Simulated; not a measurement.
# Si started on a Hf site in orthorhombic Pca2_1 HfO2, 96 atoms, charge 0

Aim: let the atoms about the defect relax, then read the frontier levels by PBEsol, HSE06 and r²SCAN.

Method: density functional theory, PAW datasets, plane waves.

### Step 1. Starting point

96 atoms (31 Hf, 1 Si, 64 O); a = 10.457 Å, b = 10.035 Å, c = 10.083 Å, α = 90.00°, β = 90.00°, γ = 90.00°. All atoms were shaken off their sites by about 0.02 Å along each axis. Defect site 1: (0.516, 0.634, 0.624).

The runs, in order: (2) PBEsol relaxation at the single k point (¼, ¼, ¼), on 1 × NVIDIA GB300 Max-Q with 8 threads of Arm Neoverse-V2; (3) HSE06 single point at the single k point (¼, ¼, ¼), on 1 × NVIDIA GB300 Max-Q with 8 threads of Arm Neoverse-V2; (4) r²SCAN single point at the single k point (¼, ¼, ¼), on 1 × NVIDIA GB300 Max-Q with 8 threads of Arm Neoverse-V2.

### Step 2. PBEsol relaxation in the fixed cell

File in.yaml:

```yaml
crystal:
  lattice:
    - [10.456577, 0.000000, 0.000000]
    - [0.000000, 10.034553, 0.000000]
    - [0.000000, 0.000000, 10.083143]
  atoms:
    - { symbol: Hf, position: [0.017794, 0.132551, 0.124996] }
    - { symbol: Hf, position: [0.014648, 0.133217, 0.624214] }
    - { symbol: Hf, position: [0.015876, 0.632972, 0.125718] }
    - { symbol: Hf, position: [0.015747, 0.631923, 0.625790] }
    - { symbol: Hf, position: [0.513437, 0.132510, 0.118699] }
    - { symbol: Hf, position: [0.517394, 0.133172, 0.624193] }
    - { symbol: Hf, position: [0.517054, 0.631337, 0.126926] }
    - { symbol: Hf, position: [0.482477, 0.367306, 0.371378] }
    - { symbol: Hf, position: [0.483430, 0.365270, 0.874931] }
    - { symbol: Hf, position: [0.483576, 0.865988, 0.375658] }
    - { symbol: Hf, position: [0.486039, 0.865863, 0.873952] }
    - { symbol: Hf, position: [0.981881, 0.363991, 0.371740] }
    - { symbol: Hf, position: [0.985113, 0.369156, 0.874870] }
    - { symbol: Hf, position: [0.985262, 0.864666, 0.374314] }
    - { symbol: Hf, position: [0.977876, 0.867615, 0.873141] }
    - { symbol: Hf, position: [0.268543, 0.367498, 0.125088] }
    - { symbol: Hf, position: [0.265409, 0.366680, 0.622632] }
    - { symbol: Hf, position: [0.268911, 0.867084, 0.124592] }
    - { symbol: Hf, position: [0.267537, 0.866000, 0.621917] }
    - { symbol: Hf, position: [0.762693, 0.363311, 0.124231] }
    - { symbol: Hf, position: [0.766172, 0.367057, 0.626084] }
    - { symbol: Hf, position: [0.770979, 0.866490, 0.125439] }
    - { symbol: Hf, position: [0.770052, 0.869120, 0.624170] }
    - { symbol: Hf, position: [0.233309, 0.132331, 0.371609] }
    - { symbol: Hf, position: [0.234973, 0.133913, 0.874403] }
    - { symbol: Hf, position: [0.235771, 0.632855, 0.370064] }
    - { symbol: Hf, position: [0.234384, 0.638108, 0.875030] }
    - { symbol: Hf, position: [0.734415, 0.132325, 0.375036] }
    - { symbol: Hf, position: [0.733941, 0.135154, 0.874267] }
    - { symbol: Hf, position: [0.736413, 0.633694, 0.376724] }
    - { symbol: Hf, position: [0.731017, 0.632393, 0.871956] }
    - { symbol: Si, position: [0.519209, 0.629540, 0.622887] }
    - { symbol: O, position: [0.183595, 0.031904, 0.055575] }
    - { symbol: O, position: [0.185140, 0.034684, 0.554178] }
    - { symbol: O, position: [0.184163, 0.538172, 0.052495] }
    - { symbol: O, position: [0.182691, 0.536872, 0.558799] }
    - { symbol: O, position: [0.682789, 0.035511, 0.054884] }
    - { symbol: O, position: [0.686591, 0.032854, 0.555786] }
    - { symbol: O, position: [0.685708, 0.534844, 0.054508] }
    - { symbol: O, position: [0.679200, 0.534933, 0.556544] }
    - { symbol: O, position: [0.316635, 0.466459, 0.306782] }
    - { symbol: O, position: [0.315079, 0.467596, 0.807313] }
    - { symbol: O, position: [0.315820, 0.964019, 0.307649] }
    - { symbol: O, position: [0.315465, 0.966692, 0.802982] }
    - { symbol: O, position: [0.820272, 0.465785, 0.305085] }
    - { symbol: O, position: [0.817180, 0.465262, 0.806292] }
    - { symbol: O, position: [0.814857, 0.963713, 0.304635] }
    - { symbol: O, position: [0.818208, 0.963235, 0.806509] }
    - { symbol: O, position: [0.434410, 0.465644, 0.053881] }
    - { symbol: O, position: [0.432547, 0.464214, 0.555207] }
    - { symbol: O, position: [0.436945, 0.964229, 0.055964] }
    - { symbol: O, position: [0.438141, 0.963279, 0.551830] }
    - { symbol: O, position: [0.933336, 0.466523, 0.054886] }
    - { symbol: O, position: [0.934062, 0.460261, 0.551544] }
    - { symbol: O, position: [0.934233, 0.962409, 0.055297] }
    - { symbol: O, position: [0.934491, 0.964010, 0.556215] }
    - { symbol: O, position: [0.065482, 0.033660, 0.304259] }
    - { symbol: O, position: [0.068463, 0.033353, 0.808037] }
    - { symbol: O, position: [0.066802, 0.533724, 0.307423] }
    - { symbol: O, position: [0.063734, 0.535058, 0.808774] }
    - { symbol: O, position: [0.569734, 0.034674, 0.307814] }
    - { symbol: O, position: [0.568128, 0.033607, 0.805141] }
    - { symbol: O, position: [0.567840, 0.533995, 0.302123] }
    - { symbol: O, position: [0.566612, 0.534264, 0.803056] }
    - { symbol: O, position: [0.382161, 0.233068, 0.248000] }
    - { symbol: O, position: [0.382286, 0.230172, 0.748519] }
    - { symbol: O, position: [0.385279, 0.731555, 0.252965] }
    - { symbol: O, position: [0.388576, 0.730115, 0.748964] }
    - { symbol: O, position: [0.883817, 0.230718, 0.251480] }
    - { symbol: O, position: [0.883980, 0.227377, 0.752453] }
    - { symbol: O, position: [0.880460, 0.729634, 0.246288] }
    - { symbol: O, position: [0.886408, 0.729670, 0.754067] }
    - { symbol: O, position: [0.135568, 0.270529, 0.249689] }
    - { symbol: O, position: [0.131767, 0.267187, 0.747618] }
    - { symbol: O, position: [0.130210, 0.769031, 0.252085] }
    - { symbol: O, position: [0.135042, 0.770875, 0.751283] }
    - { symbol: O, position: [0.635213, 0.270530, 0.250637] }
    - { symbol: O, position: [0.631594, 0.268001, 0.751615] }
    - { symbol: O, position: [0.632003, 0.766230, 0.248357] }
    - { symbol: O, position: [0.634991, 0.769852, 0.751569] }
    - { symbol: O, position: [0.115913, 0.271251, 0.498557] }
    - { symbol: O, position: [0.119016, 0.267326, 0.999168] }
    - { symbol: O, position: [0.117895, 0.767365, 0.499381] }
    - { symbol: O, position: [0.115387, 0.769675, 0.999670] }
    - { symbol: O, position: [0.617109, 0.269842, 0.498926] }
    - { symbol: O, position: [0.616778, 0.270405, 0.998495] }
    - { symbol: O, position: [0.617048, 0.768622, 0.497332] }
    - { symbol: O, position: [0.617546, 0.771575, 0.999085] }
    - { symbol: O, position: [0.366877, 0.231306, 0.504107] }
    - { symbol: O, position: [0.366368, 0.227961, 0.999314] }
    - { symbol: O, position: [0.367376, 0.729498, 0.502439] }
    - { symbol: O, position: [0.367039, 0.729898, 0.999182] }
    - { symbol: O, position: [0.869864, 0.232602, 0.500294] }
    - { symbol: O, position: [0.869047, 0.232706, 0.997883] }
    - { symbol: O, position: [0.867892, 0.727896, 0.494410] }
    - { symbol: O, position: [0.869179, 0.730390, 0.001187] }
  symmetry: { detect: false }
kpoints:
  mp_grid: { grid: [1, 1, 1], shift: [0.25, 0.25, 0.25] }
hamiltonian:
  xc: pbesol
scf:
  occupations: { method: fermi_dirac, width: 0.01 }
relax:
  f_tol: 0.03
  max_steps: 80
  escape_saddle: false
  adjacent_minimum: "off"
output:
  forces: true
  eigenvalues: true
  populations: true
```

Command:

```
> dft run in.yaml --threads 8 --pin off --max-ram 118750MiB --runs-dir r --events-out ev --progress --plain --backend cuda --devices 0,
```

Only the run's report was kept, not its log:

```
                           item             value
                    plane waves             20751
                       k points                 1
                          bands               717
                      electrons              1194
SCF iterations of the last step                 7
               free energy (eV)      -520226.5612
        E at zero smearing (eV)      -520226.5612
              Fermi energy (eV)            16.819
           largest force (eV/Å)  0.023 on atom 87
```

Run time: 15 s. Hardware: 1 × NVIDIA GB300 Max-Q with 8 threads of Arm Neoverse-V2, shared host; peak host memory 2.2 GiB.

Recorded steps of the relaxation:

```
accepted step  energy change (eV)  largest force component (eV/Å)  SCF cycles
            1               0.000                           2.503           7
            2              -1.589                           1.387           7
            3              -2.637                           0.687           6
            4              -3.024                           0.426           5
            5              -3.115                           0.136           6
            6              -3.129                           0.046           7
            7              -3.129                           0.078           7
            8              -3.130                           0.017           7
```

Largest shifts, less the median shift:

```
atom  shift (Å)      dx      dy      dz
 O87      0.510  -0.386  -0.313   0.113
 O91      0.486  -0.313   0.275  -0.249
 O68      0.349   0.173  -0.113  -0.282
 O50      0.309   0.081   0.290   0.073
Si32      0.249   0.156  -0.115   0.156
 O95      0.214  -0.170   0.093   0.090
 O83      0.183  -0.182  -0.004   0.022
 O43      0.181   0.034   0.079  -0.159
```

Distances from the placed atom Si32:

```
atom  before (Å)  after (Å)  own shift (Å)
 O50       2.010      1.767          0.312
 O64       2.112      1.795          0.096
 O87       2.144      1.838          0.508
 O40       2.037      1.845          0.135
 O68       2.121      1.881          0.347
 O80       2.265      2.084          0.140
 O91       2.236      2.966          0.476
Hf31       3.349      3.199          0.091
```

At the single k point (¼, ¼, ¼) the filled levels end at 14.609 eV and the empty ones begin at 19.026 eV, a spacing of 4.42 eV.

### Step 3. HSE06 on the final geometry

File in.yaml:

```yaml
crystal:
  lattice:
    - [10.456577, 0.000000, 0.000000]
    - [0.000000, 10.034553, 0.000000]
    - [0.000000, 0.000000, 10.083143]
  atoms:
    - { symbol: Hf, position: [0.018193, 0.132767, 0.126252] }
    - { symbol: Hf, position: [0.019103, 0.136059, 0.623066] }
    - { symbol: Hf, position: [0.015658, 0.634714, 0.125829] }
    - { symbol: Hf, position: [0.013626, 0.632263, 0.626431] }
    - { symbol: Hf, position: [0.514196, 0.128343, 0.127961] }
    - { symbol: Hf, position: [0.517211, 0.133653, 0.624814] }
    - { symbol: Hf, position: [0.518145, 0.634399, 0.121861] }
    - { symbol: Hf, position: [0.485467, 0.372258, 0.377799] }
    - { symbol: Hf, position: [0.486978, 0.365647, 0.876396] }
    - { symbol: Hf, position: [0.478782, 0.862080, 0.377953] }
    - { symbol: Hf, position: [0.488386, 0.857701, 0.862907] }
    - { symbol: Hf, position: [0.982563, 0.366194, 0.374697] }
    - { symbol: Hf, position: [0.986339, 0.363960, 0.877161] }
    - { symbol: Hf, position: [0.981106, 0.868110, 0.375134] }
    - { symbol: Hf, position: [0.989866, 0.866967, 0.877271] }
    - { symbol: Hf, position: [0.268323, 0.366587, 0.125823] }
    - { symbol: Hf, position: [0.269300, 0.374957, 0.627454] }
    - { symbol: Hf, position: [0.270722, 0.865726, 0.119589] }
    - { symbol: Hf, position: [0.264096, 0.866863, 0.622218] }
    - { symbol: Hf, position: [0.765503, 0.366087, 0.126968] }
    - { symbol: Hf, position: [0.767256, 0.364226, 0.627348] }
    - { symbol: Hf, position: [0.767207, 0.865073, 0.126700] }
    - { symbol: Hf, position: [0.767910, 0.872090, 0.632679] }
    - { symbol: Hf, position: [0.236780, 0.135525, 0.374771] }
    - { symbol: Hf, position: [0.237930, 0.130904, 0.873950] }
    - { symbol: Hf, position: [0.229196, 0.634560, 0.372128] }
    - { symbol: Hf, position: [0.235530, 0.628867, 0.873802] }
    - { symbol: Hf, position: [0.732232, 0.133648, 0.373370] }
    - { symbol: Hf, position: [0.734668, 0.132759, 0.878872] }
    - { symbol: Hf, position: [0.726026, 0.632089, 0.382926] }
    - { symbol: Hf, position: [0.739355, 0.631975, 0.874624] }
    - { symbol: Si, position: [0.534771, 0.617940, 0.639187] }
    - { symbol: O, position: [0.182939, 0.032870, 0.051081] }
    - { symbol: O, position: [0.184205, 0.036226, 0.551029] }
    - { symbol: O, position: [0.184017, 0.534843, 0.054281] }
    - { symbol: O, position: [0.181911, 0.536647, 0.554118] }
    - { symbol: O, position: [0.684729, 0.034620, 0.056987] }
    - { symbol: O, position: [0.680754, 0.029010, 0.548865] }
    - { symbol: O, position: [0.682645, 0.531699, 0.048339] }
    - { symbol: O, position: [0.678001, 0.536288, 0.569811] }
    - { symbol: O, position: [0.317230, 0.466417, 0.306657] }
    - { symbol: O, position: [0.318159, 0.460484, 0.809292] }
    - { symbol: O, position: [0.319729, 0.971793, 0.292679] }
    - { symbol: O, position: [0.321873, 0.958215, 0.803204] }
    - { symbol: O, position: [0.811753, 0.464821, 0.309136] }
    - { symbol: O, position: [0.819404, 0.463257, 0.805967] }
    - { symbol: O, position: [0.817456, 0.967587, 0.302646] }
    - { symbol: O, position: [0.820628, 0.964452, 0.808733] }
    - { symbol: O, position: [0.434324, 0.466208, 0.053296] }
    - { symbol: O, position: [0.440947, 0.492937, 0.563224] }
    - { symbol: O, position: [0.435917, 0.962905, 0.046079] }
    - { symbol: O, position: [0.430388, 0.972985, 0.550273] }
    - { symbol: O, position: [0.933688, 0.464205, 0.056568] }
    - { symbol: O, position: [0.929001, 0.467425, 0.552352] }
    - { symbol: O, position: [0.935277, 0.963366, 0.056135] }
    - { symbol: O, position: [0.933165, 0.967725, 0.556875] }
    - { symbol: O, position: [0.067703, 0.036988, 0.306506] }
    - { symbol: O, position: [0.071691, 0.033006, 0.801307] }
    - { symbol: O, position: [0.063063, 0.534207, 0.302861] }
    - { symbol: O, position: [0.068283, 0.531541, 0.803717] }
    - { symbol: O, position: [0.566298, 0.034267, 0.305697] }
    - { symbol: O, position: [0.574021, 0.027746, 0.797982] }
    - { symbol: O, position: [0.567418, 0.533519, 0.297737] }
    - { symbol: O, position: [0.565979, 0.534906, 0.793544] }
    - { symbol: O, position: [0.386312, 0.234776, 0.253237] }
    - { symbol: O, position: [0.388213, 0.228318, 0.753164] }
    - { symbol: O, position: [0.383684, 0.729444, 0.240994] }
    - { symbol: O, position: [0.405769, 0.718760, 0.721808] }
    - { symbol: O, position: [0.883935, 0.231320, 0.250651] }
    - { symbol: O, position: [0.886371, 0.229197, 0.751908] }
    - { symbol: O, position: [0.882035, 0.729042, 0.253412] }
    - { symbol: O, position: [0.889884, 0.731883, 0.754253] }
    - { symbol: O, position: [0.135295, 0.269394, 0.250080] }
    - { symbol: O, position: [0.138468, 0.269205, 0.749751] }
    - { symbol: O, position: [0.132678, 0.772840, 0.249237] }
    - { symbol: O, position: [0.140696, 0.765306, 0.750893] }
    - { symbol: O, position: [0.632890, 0.270518, 0.252730] }
    - { symbol: O, position: [0.636422, 0.267529, 0.753919] }
    - { symbol: O, position: [0.634006, 0.771436, 0.256883] }
    - { symbol: O, position: [0.639885, 0.758337, 0.745483] }
    - { symbol: O, position: [0.116559, 0.273059, 0.500296] }
    - { symbol: O, position: [0.118726, 0.267626, 0.000321] }
    - { symbol: O, position: [0.101184, 0.766866, 0.502348] }
    - { symbol: O, position: [0.119644, 0.767447, 0.999843] }
    - { symbol: O, position: [0.617034, 0.271095, 0.503447] }
    - { symbol: O, position: [0.615990, 0.266493, 0.003086] }
    - { symbol: O, position: [0.580780, 0.737266, 0.509400] }
    - { symbol: O, position: [0.620002, 0.769797, 0.998866] }
    - { symbol: O, position: [0.367391, 0.243577, 0.503691] }
    - { symbol: O, position: [0.367025, 0.229861, 0.002377] }
    - { symbol: O, position: [0.338104, 0.756783, 0.478513] }
    - { symbol: O, position: [0.370872, 0.728432, 0.987763] }
    - { symbol: O, position: [0.866128, 0.229491, 0.501379] }
    - { symbol: O, position: [0.867470, 0.229852, 0.002257] }
    - { symbol: O, position: [0.852255, 0.736988, 0.504150] }
    - { symbol: O, position: [0.868648, 0.729296, 0.002075] }
  symmetry: { detect: false }
kpoints:
  mp_grid: { grid: [1, 1, 1], shift: [0.25, 0.25, 0.25] }
hamiltonian:
  xc: hse06
scf:
  occupations: { method: fermi_dirac, width: 0.01 }
output:
  forces: true
  eigenvalues: true
  populations: true
  eigenstates: { kpoints: [[0.25, 0.25, 0.25]], e_range: [-6.0, 6.0], localisation: true }
```

Command:

```
> dft run in.yaml --threads 8 --pin off --max-ram 118750MiB --runs-dir r --events-out ev --progress --plain --backend cuda --devices 0,
```

The log of this run was not kept. Its report gave:

```
                   item             value
            plane waves             20751
               k points                 1
                  bands               717
              electrons              1194
         SCF iterations                21
   outer exchange loops                 3
       free energy (eV)      -524487.1756
E at zero smearing (eV)      -524487.1756
      Fermi energy (eV)            16.749
   largest force (eV/Å)  0.265 on atom 64
```

Wall time 78 s (1 × NVIDIA GB300 Max-Q with 8 threads of Arm Neoverse-V2, shared host); peak host memory 5.1 GiB.

At the single k point (¼, ¼, ¼) the filled levels end at 13.658 eV and the empty ones begin at 19.839 eV, a spacing of 6.18 eV.

The states next to the gap (eigenstates.tsv), from the top filled level:

```
level (eV)  spin  filling  atoms sharing it  main element  its share  largest atom
     -0.17  both     2.00              33.9             O       0.96             –
     -0.15  both     2.00              23.4             O       0.96    O45 (0.11)
     -0.09  both     2.00              34.5             O       0.96             –
     -0.03  both     2.00              13.4             O       0.96    O50 (0.22)
      0.00  both     2.00              17.1             O       0.97    O43 (0.16)
      6.18  both     0.00              48.3            Hf       0.61             –
      6.26  both     0.00              51.8            Hf       0.60             –
      6.33  both     0.00              51.9            Hf       0.60             –
```

The largest force by HSE06 is 0.26 eV/Å, on O64: the geometry is not this level's minimum.

### Step 4. Single point with r²SCAN

Changes to in.yaml since step 3:

```diff
@@ -106,3 +106,3 @@
 hamiltonian:
-  xc: hse06
+  xc: r2scan
 scf:
```

Command:

```
> dft run in.yaml --threads 8 --pin off --max-ram 118750MiB --runs-dir r --events-out ev --progress --plain --backend cuda --devices 0,
```

From the report of the run (the log itself wasn't saved):

```
                   item             value
            plane waves             26847
               k points                 1
                  bands               717
              electrons              1194
         SCF iterations                10
       free energy (eV)      -524945.1658
E at zero smearing (eV)      -524945.1658
      Fermi energy (eV)            16.896
   largest force (eV/Å)  0.235 on atom 50
```

Wall time 7.5 s (1 × NVIDIA GB300 Max-Q with 8 threads of Arm Neoverse-V2, shared host); peak host memory 3.8 GiB.

Top filled level 14.383 eV, lowest empty level 19.408 eV: 5.02 eV apart at the single k point (¼, ¼, ¼).

The states next to the gap (eigenstates.tsv), from the top filled level:

```
level (eV)  spin  filling  atoms sharing it  main element  its share  largest atom
     -0.16  both     2.00              36.6             O       0.95             –
     -0.14  both     2.00              23.4             O       0.95    O45 (0.11)
     -0.09  both     2.00              33.6             O       0.95             –
     -0.02  both     2.00              18.0             O       0.96    O50 (0.17)
      0.00  both     2.00              17.0             O       0.96    O50 (0.14)
      5.02  both     0.00              46.7            Hf       0.62             –
      5.09  both     0.00              50.4            Hf       0.62             –
      5.17  both     0.00              47.6            Hf       0.62             –
```

On these atoms r²SCAN leaves forces up to 0.23 eV/Å (on O50), as they were relaxed at another level of theory (and may have been on other k points).

### Step 5. Summary of results

| level | time | top filled to lowest empty (eV) |
| --- | --- | --- |
| PBEsol, relaxation | 15 s (GPU) | 4.42 |
| HSE06 | 78 s (GPU) | 6.18 |
| r²SCAN | 7.5 s (GPU) | 5.02 |

```
     quantity                             value
   relaxation  8 recorded steps, 3.13 eV gained
largest shift                      0.51 Å (O87)
```

**In words.** The relaxation lowers the energy by 3.13 eV; the largest shift is 0.51 Å (O87). At the same k points, PBEsol gives a spacing 1.76 eV smaller and r²SCAN gives a spacing 1.16 eV smaller than the 6.18 eV of HSE06. In a defect cell this spacing can involve defect levels, so it need not be the gap. The HSE06 single point took about 10 times as long as the r²SCAN one on the same kind of device.
